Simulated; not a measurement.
# Mo2Rh: a trial structure relaxed, part 3 of 3

Aim: relax a trial structure of Mo2Rh and see where it ends.

DFT PBE, scalar-relativistic, plane waves, PAW.

## Step 4: Spin check on a coarse mesh

The input, input.yaml:

```yaml
crystal:
  lattice:
    - [2.6066105649, -4.3982510565, 0.0]
    - [2.6066105649, 4.3982510565, 0.0]
    - [0.0, 0.0, 2.5486066052]
  atoms:
    - { symbol: Mo, position: [0.0, 0.5, 0.5], spin: 1.0 }
    - { symbol: Mo, position: [0.5, 0.0, 0.5], spin: 1.0 }
    - { symbol: Rh, position: [0.5, 0.5, 0.5], spin: 1.0 }
basis:
  ecutwfc: 420
kpoints:
  mp_grid: { grid: [4, 4, 6] }
hamiltonian:
  xc: pbe
scf:
  occupations: { method: gaussian, width: 0.1 }
  lower_state_search: "off"
output:
  forces: true
  stress: true
  eigenvalues: true
  populations: true
magnetization:
  spin_polarized: true
```

On the command line:

```sh
> dft run input.yaml --threads 1 --pin off --max-ram 2560MiB --backend cpu --events-out ev --progress --plain --runs-dir out
```

Standard output (excerpt; [...] marks lines left out):

```text
[...]
SCF converged after 18 iterations
Magnetization: -0.0000 μB (22.5000 up, 22.5000 down)
Absolute magnetization: 0.0000 μB (∫|ρ↑−ρ↓|, with the PAW one-centre terms)
Spin contamination: 0.0000 ħ² per cell (⟨S²⟩ above its minimum at these occupations)
[...]
--- Stress (GPa, compression-positive) ---
       -0.014071       0.000000       0.000000
        0.000000      -0.042190       0.000000
        0.000000       0.000000      -0.034968
  P = ⅓ Tr σ = -0.0304 GPa (-0.304 kbar)
--- Band table (eV; the first three rows and the last of 56) ---
[...]
--- Löwdin populations: 3 sites ---
  site symbol       q [e]    m [muB]
     0     Mo     13.9387    -0.0000
     1     Mo     13.9387    -0.0000
     2     Rh     16.9622     0.0000
  spilling = 0.003566 (of n_electrons = 45.000000)
```

It took 11 s on 1 thread of Arm Neoverse V2, shared host; peak memory 0.36 GiB.

By site:

```tsv
atom	Löwdin electrons
Mo1	13.94
Mo2	13.94
Rh3	16.96
```

The Löwdin counts miss 0.16 of the 45 electrons, which the atomic orbitals do not span, so they are no charges.

The same cell is solved with trial moments on Mo and Rh. The largest site moment that stays is 0.00 μB and the cell's total 0.00 μB. The workflow keeps spin only above 0.25 μB on a site, so the next run goes without spin.

## Step 5: Relaxation on the finer mesh

The end of the coarse run is made exact in the group found at a tolerance of 0.06 Å and reduced to its primitive cell.

The input, input.yaml:

```yaml
crystal:
  lattice:
    - [2.6066105649, -4.3982510565, 0.0]
    - [2.6066105649, 4.3982510565, 0.0]
    - [0.0, 0.0, 2.5486066052]
  atoms:
    - { symbol: Mo, position: [0.0, 0.5, 0.5] }
    - { symbol: Mo, position: [0.5, 0.0, 0.5] }
    - { symbol: Rh, position: [0.5, 0.5, 0.5] }
basis:
  ecutwfc: 420
kpoints:
  mp_grid: { grid: [10, 10, 18] }
hamiltonian:
  xc: pbe
scf:
  occupations: { method: gaussian, width: 0.1 }
output:
  forces: true
  stress: true
  eigenvalues: true
relax:
  adjacent_minimum: "off"
  f_tol: 0.01
  max_steps: 80
  cell: { stress_tol: 0.05 }
```

On the command line:

```sh
> dft run input.yaml --threads 1 --pin off --max-ram 2560MiB --backend cpu --events-out ev --progress --plain --runs-dir out
```

Standard output (excerpt; [...] marks lines left out):

```text
Warning: RAYON_NUM_THREADS=1 ignored (pool sized by the plan → 1); use --threads N
[...]
[... 4 set-up lines as earlier in the session ...]
[...]
Crystal: 3 atoms, lattice volume = 58.437 Å³
[...]
  F+E_penalty+E_count = -16311.26072805 eV   max|allowed force component| = 3.366e-29 eV/Å   (the final SCF, on the basis selected at the relaxed cell)
  cell:  # Å, volume = 58.7052 Å³
    - [2.59328268459939, -4.411571554483168, 0.0]
    - [2.59328268459939, 4.411571554483168, 0.0]
    - [0.0, 0.0, 2.565685815699818]
  atoms:
    - { symbol: Mo, position: [2.7755575615628914e-17, 0.5, 0.49999999999999994] }
    - { symbol: Mo, position: [0.5, 2.7755575615628914e-17, 0.49999999999999994] }
    - { symbol: Rh, position: [0.5, 0.5, 0.49999999999999994] }
```

Wall time 2.3 min (1 thread of Arm Neoverse V2, shared host); peak memory 0.62 GiB.

The steps of the relaxation:

| step | energy from step 1 (eV/cell) | largest force component (eV/Å) | pressure (GPa) | volume (Å³) |
| --- | --- | --- | --- | --- |
| 1 | 0.0000 | 0.0000 | 0.77 | 58.44 |
| 2 | -0.0019 | 0.0000 | -0.50 | 58.89 |
| 3 | -0.0025 | 0.0000 | -0.04 | 58.72 |
| 4 | -0.0025 | 0.0000 | 0.00 | 58.71 |
| 5 | -0.0025 | 0.0000 | 0.00 | 58.71 |
| 6 | -0.0026 | 0.0000 | 0.00 | 58.71 |

Step 1 is the start. Step 6 repeats the geometry before it on a plane-wave basis chosen anew for that cell, so its energy need not be comparable with the rows above.

Lengths and angles in the start's conventional setting:

|  | before | after | change |
| --- | --- | --- | --- |
| a (Å) | 5.213 | 5.187 | -0.5 % |
| b (Å) | 8.797 | 8.823 | +0.3 % |
| c (Å) | 2.549 | 2.566 | +0.7 % |
| volume (Å³/atom) | 19.48 | 19.57 | +0.5 % |
| shortest distance (Å) | 2.549 | 2.559 | +0.4 % |
| space group (0.01 Å) | Cmmm | Cmmm | same |

Forces and stress were held to the start's 8 operations: a distortion of lower symmetry was not tested.

## Step 6: Changed: chi_scale 0.0, accuracy high, ecutwfc left out

Edit input.yaml of step 5 so:

```diff
@@ -9,4 +9,2 @@
     - { symbol: Rh, position: [0.5, 0.5, 0.5] }
-basis:
-  ecutwfc: 420
 kpoints:
@@ -17,6 +15,7 @@
   occupations: { method: gaussian, width: 0.1 }
+  initial_density: { chi_scale: 0.0 }
 output:
   forces: true
+  eigenvalues: true
   stress: true
-  eigenvalues: true
 relax:
@@ -26 +25,2 @@
   cell: { stress_tol: 0.05 }
+accuracy: high
```

On the command line:

```sh
> dft run input.yaml --threads 1 --pin off --max-ram 2560MiB --backend cpu --events-out ev --progress --plain --runs-dir out
```

Standard output (excerpt; [...] marks lines left out):

```text
Warning: RAYON_NUM_THREADS=1 ignored (pool sized by the plan → 1); use --threads N
[...]
[... 4 set-up lines as earlier in the session ...]
[...]
Crystal: 3 atoms, lattice volume = 58.437 Å³
[...]
  F+E_penalty+E_count = -16311.26072820 eV   max|allowed force component| = 3.366e-29 eV/Å   (the final SCF, on the basis selected at the relaxed cell)
  cell:  # Å, volume = 58.7050 Å³
    - [2.593292924134873, -4.4115639582230415, 0.0]
    - [2.593292924134873, 4.4115639582230415, 0.0]
    - [0.0, 0.0, 2.5656699911130105]
  atoms:
    - { symbol: Mo, position: [2.7755575615628914e-17, 0.5, 0.49999999999999994] }
    - { symbol: Mo, position: [0.5, 2.7755575615628914e-17, 0.49999999999999994] }
    - { symbol: Rh, position: [0.5, 0.5, 0.49999999999999994] }
```

It took 2.4 min on 1 thread of Arm Neoverse V2, shared host; peak memory 0.62 GiB.

```tsv
run	ending	energy change	pressure (GPa)	gap (eV)	force (eV/Å)	cycles	time
step 5	converged	0	0.0	0.00	0.00	-	2.3 min
variant	converged	0.0 meV/atom	0.0	0.00	0.00	-	2.4 min
```

Changing the start and accuracy level hardly moves the energy: 0.0 meV/atom.

## Step 7: Summary of results

The summary covers parts 1 to 3. Changes of volume or cell count from the first structure of part 1.

```
                              quantity                                                                      value
symmetry at the end (tolerance 0.05 Å)                                                  space group Cmmm (No. 65)
                     conventional cell  a = 5.187 Å, b = 8.823 Å, c = 2.566 Å, α = 90.00°, β = 90.00°, γ = 90.00°
                                volume                                                              19.57 Å³/atom
              energy over the elements                                                              +1.23 eV/atom
                       gap on the mesh                                                               none (metal)
```

In words: The space group Cmmm (No. 65) is kept, and the volume per atom grows by 9.2 % from the first guess. The formation energy is positive, so the separate elements lie lower. No finished test with a distortion of lower symmetry is shown, so the end may be a saddle point. Other magnetic orders were not searched.
